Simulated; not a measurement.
**BCl2H2N: molecular dynamics**

Aim: follow the molecule's vibrations and see whether its bonds hold. The start is relaxed first. Runs: 150 steps of 1 fs at constant energy, with velocities drawn for 1500 K; 150 steps of 0.5 fs at constant energy, with velocities drawn for 300 K. SMILES of the start: NB(Cl)Cl.

Method: RKS PBE-D4/6-31G*.

### 1 The structure to begin with

Bond lengths: B1–N2 1.550 Å, N2–H3 1.060 Å, N2–H4 1.060 Å, B1–Cl5 1.860 Å, B1–Cl6 1.860 Å. Angles: B1–N2–H3 120.0°, B1–N2–H4 120.0°, H3–N2–H4 120.0°, N2–B1–Cl5 120.0°, N2–B1–Cl6 120.0°, Cl5–B1–Cl6 120.0°.

Structure file:

```xyz
6

B     0.0000    0.0000    0.0000
N     0.0000    0.0000    1.5500
H    -0.8770   -0.2713    2.0800
H     0.8770    0.2713    2.0800
Cl    1.6108    0.0000   -0.9300
Cl   -1.6108    0.0000   -0.9300
```

### 2 Preparing the start

Contents of input.yaml:

```yaml
crystal:
  periodic: [false, false, false]
  atoms:
    - { symbol: B, position_ang: [0.0, 0.0, 0.0] }
    - { symbol: "N", position_ang: [0.0, 0.0, 1.55] }
    - { symbol: H, position_ang: [-0.877, -0.2713, 2.08] }
    - { symbol: H, position_ang: [0.877, 0.2713, 2.08] }
    - { symbol: Cl, position_ang: [1.6108, 0.0, -0.93] }
    - { symbol: Cl, position_ang: [-1.6108, 0.0, -0.93] }
basis:
  gaussian: { orbitals: "6-31G*" }
hamiltonian:
  xc: pbe
  dispersion: d4
relax:
  f_tol: 0.02
  max_steps: 40
```

Run with:

```console
> dft run input.yaml --threads 1 --pin off --max-ram 2048MiB --backend cpu --events-out ev --progress --plain --runs-dir out
```

Log, cut to the lines that bear on the results:

```text
Warning: RAYON_NUM_THREADS=1 ignored (pool sized by the plan → 1); use --threads N
[...]
Functional definition: PBE
[...]
863 factors; their error is unknown
[...]
mean field -27232.93921417 eV, -1000.7920569716 hartree, gradient 5.2e-5 eV, S^2 0.000000; 0 other end points of the search recorded, 0 dependent functions left out
[...]
reference -27232.93923923 eV, -1000.7920578925 hartree; 24, 24 occupied and 48, 48 virtual orbitals, 863 factors
relax step   1: F+E_penalty+E_count = -27233.07094044 eV  Δ(F+E_penalty+E_count) = +0.000e0 eV  max|allowed force component| = 3.173e0 eV/Å  Δτ_max = 0.0000 Å  (27 SCF iters, accepted)
[...]
relax step   6: F+E_penalty+E_count = -27233.78646026 eV  Δ(F+E_penalty+E_count) = -2.643e-3 eV  max|allowed force component| = 2.678e-2 eV/Å  Δτ_max = 0.0163 Å  (29 SCF iters, accepted)
[...]
relax step   7: F+E_penalty+E_count = -27233.78651178 eV  Δ(F+E_penalty+E_count) = -5.152e-5 eV  max|allowed force component| = 4.344e-4 eV/Å  Δτ_max = 0.0020 Å  (22 SCF iters, accepted)
863 factors; their error is unknown
mean field -27233.64909638 eV, -1000.8181446616 hartree, gradient 1.0e-5 eV, S^2 0.000000; 1 other end points of the search recorded, 0 dependent functions left out
[...]
reference -27233.64912082 eV, -1000.8181455599 hartree; 24, 24 occupied and 48, 48 virtual orbitals, 863 factors
Total energy: -27233.78653623 eV, -1000.8231954828 hartree
Atom 0 at     0.000000     0.000000     0.057725 Å, force     0.000000     0.000000     0.000413 eV/Å
Atom 1 at    -0.000000     0.000000     1.454810 Å, force    -0.000000    -0.000000    -0.000103 eV/Å
Atom 2 at    -0.856261    -0.062452     2.000924 Å, force    -0.000365     0.000003     0.000279 eV/Å
Atom 3 at     0.856261     0.062452     2.000924 Å, force     0.000365    -0.000003     0.000279 eV/Å
Atom 4 at     1.535242     0.111928    -0.832192 Å, force    -0.000004     0.000016    -0.000434 eV/Å
Atom 5 at    -1.535242    -0.111928    -0.832192 Å, force     0.000004    -0.000016    -0.000434 eV/Å
Dipole moment:     0.000000    -0.000000     0.667844 e Å
```

Run time: 13 s. Hardware: 1 thread of Arm Neoverse V2, shared host; peak memory 0.14 GiB.

Relaxation path:

```tsv
step	energy from step 1 (eV)	largest force component (eV/Å)
1	0.0000	3.1731
2	-0.6067	1.0987
3	-0.6881	1.4857
4	-0.6902	1.1891
5	-0.7129	0.1390
6	-0.7155	0.0268
7	-0.7156	0.0004
```

Step 1 is the start.

After: Bond lengths: B1–N2 1.397 Å, N2–H3 1.018 Å, N2–H4 1.018 Å, B1–Cl5 1.778 Å, B1–Cl6 1.778 Å. Angles: B1–N2–H3 122.5°, B1–N2–H4 122.5°, H3–N2–H4 115.1°, N2–B1–Cl5 120.0°, N2–B1–Cl6 120.0°, Cl5–B1–Cl6 119.9°.

### 3 Run 1

150 steps of 1 fs at constant energy, with velocities drawn for 1500 K, from the relaxed start.

Contents of input.yaml:

```yaml
crystal:
  periodic: [false, false, false]
  atoms:
    - { symbol: B, position_ang: [0.0, 0.0, 0.057725] }
    - { symbol: "N", position_ang: [0.0, 0.0, 1.45481] }
    - { symbol: H, position_ang: [-0.856261, -0.062452, 2.000924] }
    - { symbol: H, position_ang: [0.856261, 0.062452, 2.000924] }
    - { symbol: Cl, position_ang: [1.535242, 0.111928, -0.832192] }
    - { symbol: Cl, position_ang: [-1.535242, -0.111928, -0.832192] }
basis:
  gaussian: { orbitals: "6-31G*" }
hamiltonian:
  xc: pbe
  dispersion: d4
md:
  timestep: 1.0
  n_steps: 150
  ensemble: nve
  temperature: 1500.0
  initial_velocities: maxwell_boltzmann
  seed: 700581
```

Run with:

```console
> dft run input.yaml --threads 1 --pin off --max-ram 2048MiB --backend cpu --events-out ev --progress --plain --runs-dir out
```

Log, cut to the lines that bear on the results:

```text
Warning: RAYON_NUM_THREADS=1 ignored (pool sized by the plan → 1); use --threads N
[...]
[... 1 set-up line as earlier in the session ...]
[...]
863 factors; their error is unknown
[...]
mean field -27233.64909639 eV, -1000.8181446621 hartree, gradient 6.6e-5 eV, S^2 0.000000; 0 other end points of the search recorded, 0 dependent functions left out
[...]
reference -27233.64912084 eV, -1000.8181455604 hartree; 24, 24 occupied and 48, 48 virtual orbitals, 863 factors
md step     0: t =     0.00 fs  T =  1500.0 K  F+E_penalty+E_count = -27233.78651178 eV  E_kin = 0.775560 eV  conserved = -27233.01095179 eV  (26 SCF iters)
[...]
md step    19: t =    19.00 fs  T =   646.8 K  F+E_penalty+E_count = -27233.34333311 eV  E_kin = 0.334396 eV  conserved = -27233.00893706 eV  (29 SCF iters, 5 dispersion substeps)
[...]
md step    38: t =    38.00 fs  T =   766.0 K  F+E_penalty+E_count = -27233.40430557 eV  E_kin = 0.396055 eV  conserved = -27233.00825083 eV  (28 SCF iters, 5 dispersion substeps)
[...]
md step    57: t =    57.00 fs  T =   383.3 K  F+E_penalty+E_count = -27233.20370515 eV  E_kin = 0.198179 eV  conserved = -27233.00552619 eV  (29 SCF iters, 5 dispersion substeps)
[...]
md step    74: t =    74.00 fs  T =   688.9 K  F+E_penalty+E_count = -27233.36499843 eV  E_kin = 0.356184 eV  conserved = -27233.00881438 eV  (26 SCF iters, 5 dispersion substeps)
md step    75: t =    75.00 fs  T =   679.8 K  F+E_penalty+E_count = -27233.35924926 eV  E_kin = 0.351466 eV  conserved = -27233.00778312 eV  (28 SCF iters, 5 dispersion substeps)
```

### 4 The log goes on: dynamics from the start

The log, continued, cut to the lines that bear on the results:

```text
md step    76: t =    76.00 fs  T =   679.7 K  F+E_penalty+E_count = -27233.35790908 eV  E_kin = 0.351425 eV  conserved = -27233.00648393 eV  (28 SCF iters, 5 dispersion substeps)
[...]
md step    94: t =    94.00 fs  T =   801.9 K  F+E_penalty+E_count = -27233.42255093 eV  E_kin = 0.414608 eV  conserved = -27233.00794262 eV  (28 SCF iters, 5 dispersion substeps)
[...]
md step   112: t =   112.00 fs  T =  1018.5 K  F+E_penalty+E_count = -27233.53629013 eV  E_kin = 0.526626 eV  conserved = -27233.00966453 eV  (26 SCF iters, 5 dispersion substeps)
[...]
md step   130: t =   130.00 fs  T =   882.5 K  F+E_penalty+E_count = -27233.46593761 eV  E_kin = 0.456264 eV  conserved = -27233.00967401 eV  (28 SCF iters, 5 dispersion substeps)
[...]
md step   149: t =   149.00 fs  T =   716.6 K  F+E_penalty+E_count = -27233.37843566 eV  E_kin = 0.370520 eV  conserved = -27233.00791518 eV  (28 SCF iters, 5 dispersion substeps)
[...]
md step   150: t =   150.00 fs  T =   773.0 K  F+E_penalty+E_count = -27233.40655828 eV  E_kin = 0.399658 eV  conserved = -27233.00690049 eV  (26 SCF iters, 5 dispersion substeps)
Total energy: -27233.40658253 eV, -1000.8092324419 hartree
Atom 0 at    -0.095518     0.060521     0.025767 Å, force     2.537466    -0.605718    -0.867400 eV/Å
Atom 1 at     0.029580    -0.068541     1.397158 Å, force    -1.852476     1.021736     1.060648 eV/Å
Atom 2 at    -0.701528     0.422664     1.939858 Å, force     0.147592    -0.773852     0.064615 eV/Å
Atom 3 at     0.921329     0.011022     1.837564 Å, force     0.958904     0.128971     0.285636 eV/Å
Atom 4 at     1.589507     0.119370    -0.790519 Å, force    -1.195073    -0.032933    -0.069964 eV/Å
Atom 5 at    -1.578318    -0.123074    -0.834960 Å, force    -0.596412     0.261796    -0.473535 eV/Å
Dipole moment:    -0.137843     0.178494     0.598872 e Å
```

Run time: 3.8 min. Hardware: 1 thread of Arm Neoverse V2, shared host; peak memory 0.12 GiB.

### 5 What the atoms did

One step in 8; energies are changes from step 0:

```tsv
time (fs)	T (K)	potential energy change (meV/atom)	total energy change (meV/atom)
0.0	1500	0.0	0.00
8.0	500	86.9	0.77
16.0	707	68.8	0.44
24.0	526	84.5	0.59
32.0	860	55.5	0.30
40.0	727	67.1	0.47
48.0	844	57.0	0.49
56.0	394	96.0	0.66
64.0	1174	28.2	0.08
72.0	683	71.1	0.72
80.0	783	62.2	0.48
88.0	603	77.7	0.46
96.0	770	63.2	0.28
104.0	559	81.9	0.79
112.0	1019	41.7	0.21
120.0	586	79.3	0.55
128.0	957	47.2	0.39
136.0	555	82.2	0.74
144.0	643	74.3	0.44
150.0	773	63.3	0.68
```

time (fs), T (K) and a bar:
```
      0.0       1500 ##############################
      7.0        582 #
     13.0        607 ##
     20.0        583 #
     26.0        627 ##
     33.0        829 #########
     39.0        743 ######
     46.0        754 ######
     52.0        711 #####
     59.0        570 
     65.0       1184 ####################
     72.0        683 ####
     78.0        765 #######
     85.0        625 ##
     91.0        704 #####
     98.0        632 ##
    104.0        559 
    111.0        999 ##############
    117.0        766 #######
    124.0        823 ########
    130.0        882 ##########
    137.0        559 
    143.0        671 ####
    150.0        773 #######
```

Maxima of the velocity power spectrum (cm⁻¹, relative height; resolution about 440 cm⁻¹): 440 (100), 1060 (85).

### 6 Frames from the trajectory

Extended XYZ, with forces in eV/Å:

```xyz
6
time_fs=19.0 T=647 dE=0.4432
B    -0.075   -0.129    0.038    1.681    0.829   -2.583
N     0.057   -0.013    1.373   -0.832    0.159    2.051
H    -0.691    0.453    1.880   -0.073   -0.383    0.555
H     0.985    0.052    1.758    0.349    0.219    0.434
Cl    1.584    0.135   -0.788   -0.964   -0.652   -0.249
Cl   -1.592   -0.105   -0.828   -0.161   -0.170   -0.208
6
time_fs=38.0 T=766 dE=0.3822
B     0.086    0.014   -0.001   -3.440   -0.457    1.266
N     0.050   -0.006    1.416   -0.047    0.025   -0.854
H    -0.690   -0.269    2.060   -0.382    0.159   -0.357
H     0.885    0.286    1.886    0.750   -0.027    0.518
Cl    1.587    0.111   -0.788    1.165    0.261   -1.150
Cl   -1.638   -0.114   -0.842    1.954    0.040    0.577
6
time_fs=56.0 T=394 dE=0.5759
B    -0.123    0.098    0.021    4.238   -0.578    2.588
N    -0.022    0.023    1.488   -1.073   -0.260   -2.142
H    -0.750   -0.552    1.910   -0.410    0.327    0.201
H     0.837   -0.137    1.990    0.749    0.183   -0.191
Cl    1.600    0.101   -0.848   -1.837    0.333    0.631
Cl   -1.557   -0.120   -0.816   -1.667   -0.006   -1.087
6
time_fs=75.0 T=680 dE=0.4273
B     0.137    0.004    0.101   -3.953   -0.157   -0.088
N    -0.080   -0.009    1.470    0.247    0.135    0.672
H    -0.956    0.215    1.942   -0.166   -0.277   -0.541
H     0.631   -0.208    2.145    0.928    0.086    0.468
Cl    1.500    0.116   -0.862    2.186   -0.016   -0.796
Cl   -1.501   -0.114   -0.824    0.759    0.228    0.286
6
time_fs=94.0 T=802 dE=0.3640
B    -0.041   -0.112    0.156    1.696    0.836   -2.050
N    -0.066   -0.037    1.524   -1.000    0.152    0.955
H    -0.961    0.193    1.985    0.447   -0.339   -0.200
H     0.713    0.395    1.974    0.922    0.129    0.657
Cl    1.489    0.126   -0.887   -0.476   -0.378    1.170
Cl   -1.444   -0.094   -0.834   -1.588   -0.399   -0.533
6
time_fs=112.0 T=1019 dE=0.2502
B     0.001   -0.042    0.107   -0.044    0.423    0.698
N     0.015    0.030    1.536   -1.177   -0.950   -0.292
H    -0.678   -0.458    2.133   -0.080    0.576   -0.781
H     0.802    0.234    2.129    0.938    0.120   -0.257
Cl    1.483    0.112   -0.844    0.421    0.113    0.112
Cl   -1.493   -0.104   -0.875   -0.059   -0.280    0.520
6
time_fs=131.0 T=788 dE=0.3711
B     0.010    0.128    0.043   -1.984   -1.114    0.986
N     0.072    0.018    1.460   -1.224    0.049   -0.220
H    -0.690   -0.183    2.139    0.312    0.269   -0.951
H     0.922   -0.423    1.740    1.044   -0.034    0.693
Cl    1.512    0.106   -0.786    1.196    0.253   -0.973
Cl   -1.550   -0.135   -0.873    0.656    0.577    0.465
6
time_fs=150.0 T=773 dE=0.3800
B    -0.096    0.060    0.026    2.538   -0.606   -0.867
N     0.030   -0.069    1.397   -1.853    1.022    1.061
H    -0.702    0.423    1.940    0.148   -0.774    0.065
H     0.921    0.011    1.838    0.959    0.129    0.286
Cl    1.589    0.119   -0.790   -1.195   -0.033   -0.070
Cl   -1.578   -0.123   -0.835   -0.596    0.262   -0.473
```

On run 1: The temperature starts at 1500 K and averages 720 K in the second half, where it ranges from 505 to 1019 K. About half is expected from a start at a minimum: kinetic energy passes into potential energy until both shares match. The total energy strays from its start by at most 0.90 meV/atom, 1.4 % of the mean kinetic energy, which is good for a step of 1 fs. The bonds all hold.

(Part 1 of 2 ends here.)
